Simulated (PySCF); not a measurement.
**One shape, several levels: CH3BFNO (SMILES NC1(F)BO1)**

We compute a comparison of 3 runs (SVWN-RPA/STO-6G, MN15-L/LANL2DZ) of CH3BFNO. 

The calculation is run with PySCF 2.14.0.

6 further runs of the same task are left out: 2 that didn't finish, 4 set aside as unsound or not needed.

### 1 The molecule

CH3BFNO: 8 atoms, total charge 0, spin state singlet. SMILES: `NC1(F)BO1`. Geometry: relaxed at PBE0-D4/def2-TZVP. This is one conformer, not always the lowest.

Bond lengths: N1–C2 1.387 Å, C2–F3 1.372 Å, C2–B4 1.510 Å, C2–O5 1.462 Å, B4–O5 1.335 Å, N1–H6 1.009 Å, N1–H7 1.013 Å, B4–H8 1.182 Å. Some angles: N1–C2–F3 113.8°, N1–C2–B4 127.1°, N1–C2–O5 115.3°, F3–C2–B4 118.6°, F3–C2–O5 108.3°, B4–C2–O5 53.3°, C2–B4–O5 61.5°, C2–O5–B4 65.2°, C2–N1–H6 112.2°, C2–N1–H7 112.6°.

### 2 Localised orbitals at SVWN-RPA/STO-6G (density fitting with cc-pvtz-jkfit) (run 1)

run.py reads:

```python
import numpy
from pyscf import gto, dft, lo

mol = gto.Mole()
mol.atom = '''
N       -0.431000       1.148400       0.184600
C        0.054100      -0.061200      -0.289600
F        0.122100      -0.132700      -1.658300
B        0.337600      -1.307200       0.515100
O        1.346900      -0.473000       0.255300
H       -1.439500       1.170100       0.211400
H       -0.075300       1.941600      -0.336200
H        0.177200      -2.343100       1.061900
'''
mol.max_memory = 1860
mol.cart = True
mol.basis = 'sto-6g'
mol.verbose = 4
mol.spin = 0
mol.build()

mf = dft.RKS(mol)
mf.xc = 'lda,vwn_rpa'
mf = mf.density_fit(auxbasis='cc-pvtz-jkfit')
mf.kernel()

e_tot = mf.e_tot
print('E(%s) = %.9f' % ('SVWN-RPA', e_tot))
occ = mf.mo_coeff[:, 0:mol.nelec[0]]
loc = lo.cholesky_mos(occ)
r1 = numpy.einsum('xij,ip,jp->px', mol.intor('int1e_r'), loc, loc)
spread = numpy.einsum('ij,ip,jp->p', mol.intor('int1e_r2'), loc, loc) - (r1 ** 2).sum(1)
centres = r1 * 0.529177
print('orbital  centre (A)  spread (bohr^2)')
for i, (c, s) in enumerate(zip(centres, spread), 1):
    print('%3d %9.4f %9.4f %9.4f %9.4f' % (i, *c, s))
```

Run with:

```bash
$ OMP_NUM_THREADS=1 python run.py
```

What it wrote:

```text
PySCF version 2.14.0

[... 80 lines left out ...]
converged SCF energy = -291.815787130444
[... 6 lines left out ...]
 19   -0.0988   -0.6438    0.0273    2.4154
```

It took 9.6 s on 1 thread of Intel Xeon at 2.50GHz (Skylake/Cascade Lake), shared host; peak memory 0.15 GiB.

### 3 Energy and forces at MN15-L/LANL2DZ (Coulomb fitting set, IEF-PCM water) (run 2)

start.xyz reads:

```xyz
8

N     -0.431000     1.148400     0.184600
C      0.054100    -0.061200    -0.289600
F      0.122100    -0.132700    -1.658300
B      0.337600    -1.307200     0.515100
O      1.346900    -0.473000     0.255300
H     -1.439500     1.170100     0.211400
H     -0.075300     1.941600    -0.336200
H      0.177200    -2.343100     1.061900
```

calc.py reads:

```python
# NC1(F)BO1
import pyscf.grad
from pyscf import gto, dft, solvent
from pyscf.pbc.tools.pyscf_ase import PySCF, ase_atoms_to_pyscf
from ase.io import read

atoms = read('start.xyz')

mol = gto.M(
    atom=ase_atoms_to_pyscf(atoms),
    max_memory=1860,
    verbose=0,
    spin=0,
    basis='lanl2dz',
    charge=0,
)

mf = dft.RKS(mol)
mf.xc = 'mn15-l'
mf = mf.density_fit(auxbasis='def2-universal-jfit')
mf = mf.PCM()
mf.with_solvent.method = 'IEF-PCM'
mf.with_solvent.eps = 78.3553  # water
mf.level_shift = 1.0
atoms.calc = PySCF(method=mf)

e_ev = atoms.get_potential_energy()
print('energy %.6f eV' % e_ev)
forces = atoms.get_forces()
print('forces (eV/A)')
print(forces.round(5))
print('dipole (e A)', atoms.get_dipole_moment().round(5))
```

Run with:

```bash
$ OMP_NUM_THREADS=1 python calc.py
```

What it wrote:

```text
energy -8007.575726 eV
forces (eV/A)
[[-0.15867  0.48068  0.14597]
 [-1.74672  0.4881   1.2103 ]
 [ 0.17811 -0.14169 -2.82464]
 [-1.78821 -2.64323  1.15218]
 [ 3.9605   1.06367  0.22706]
 [-0.67286  0.08236  0.24742]
 [ 0.26124  0.65064 -0.13865]
 [-0.03621  0.02458 -0.01607]]
Dipole moment(X, Y, Z, Debye): -2.79304,  0.51228,  0.55413
dipole (e A) [-0.58149  0.10665  0.11537]
```

It took 1.9 min on 1 thread of Intel Xeon at 2.50GHz (Skylake/Cascade Lake), shared host; peak memory 0.59 GiB.

### 4 Energy and gradient at MN15-L/LANL2DZ (density fitting, IEF-PCM water) (run 3)

start.xyz is that of step 3.

run.py reads:

```python
import pyscf.grad
from pyscf import gto, dft, solvent
from pyscf import df
from pyscf.pbc.tools.pyscf_ase import PySCF, ase_atoms_to_pyscf
from ase.io import read

atoms = read('start.xyz')

mol = gto.Mole()
mol.atom = ase_atoms_to_pyscf(atoms)
mol.charge = 0
mol.spin = 0
mol.verbose = 0
mol.max_memory = 1860
mol.basis = 'lanl2dz'
mol.build()

mf = dft.RKS(mol)
mf.xc = 'mn15-l'
mf = mf.density_fit(auxbasis=df.aug_etb(mol, beta=2.0))
mf = mf.PCM()
mf.with_solvent.method = 'IEF-PCM'
mf.with_solvent.eps = 78.3553  # water
atoms.calc = PySCF(method=mf)

e_ev = atoms.get_potential_energy()
print('energy %.6f eV' % e_ev)
forces = atoms.get_forces()
print('forces (eV/A)')
print(forces.round(5))
print('dipole (e A)', atoms.get_dipole_moment().round(5))
```

Run with:

```bash
$ OMP_NUM_THREADS=1 python run.py
```

What it wrote:

```text
energy -8007.666000 eV
forces (eV/A)
[[-0.18054  0.49258  0.15155]
 [-1.71044  0.49264  1.21749]
 [ 0.17255 -0.14779 -2.83099]
 [-1.76935 -2.6449   1.15833]
 [ 3.94673  1.05871  0.21873]
 [-0.68221  0.08032  0.25092]
 [ 0.269    0.65673 -0.14489]
 [-0.04852  0.01681 -0.01755]]
Dipole moment(X, Y, Z, Debye): -2.79976,  0.51503,  0.55821
dipole (e A) [-0.58289  0.10723  0.11622]
```

Run time: 72 s. Hardware: 1 thread of Intel Xeon at 2.50GHz (Skylake/Cascade Lake), shared host; peak memory 0.59 GiB.

### 5 The series

```csv
run,level,task,integral approximation,energy (Eh),dipole moment (D),HOMO energy (eV),LUMO energy (eV),wall time
1,SVWN-RPA/STO-6G (density fitting with cc-pvtz-jkfit),localise,cc-pvtz-jkfit,-291.815787,1.66,-3.44,0.83,9.6 s
2,"MN15-L/LANL2DZ (Coulomb fitting set, IEF-PCM water)",gradient,def2-universal-jfit,-294.272983,2.89,-7.12,-1.42,1.9 min
3,"MN15-L/LANL2DZ (density fitting, IEF-PCM water)",gradient,etb,-294.276300,2.90,-7.11,-1.41,72 s
```

### 6 Summary of results

| quantity | value |
| --- | --- |
| run 3: total energy | -294.27630 Eh |
| run 3: dipole moment | 2.90 D |
| run 3: HOMO energy | -7.11 eV |
| run 3: LUMO energy | -1.41 eV |
| run 3: HOMO–LUMO gap | 5.71 eV |
| run 3: solvent term in the energy | -36.5 kJ/mol |
| run 3: largest force on an atom | 4.092 eV/Å |

**Reading.** The dipole moment (its size) runs from 1.66 D (SVWN-RPA/STO-6G) to 2.90 D (MN15-L/LANL2DZ). The two ends differ in method and basis and solvent. The HOMO–LUMO gap runs from 4.27 eV (SVWN-RPA/STO-6G) to 5.71 eV (MN15-L/LANL2DZ). Totals of different functionals can't be ranked against each other. In run 1 the basis is minimal, so the values are rough. All runs together took 3.3 min, the longest 1.9 min.
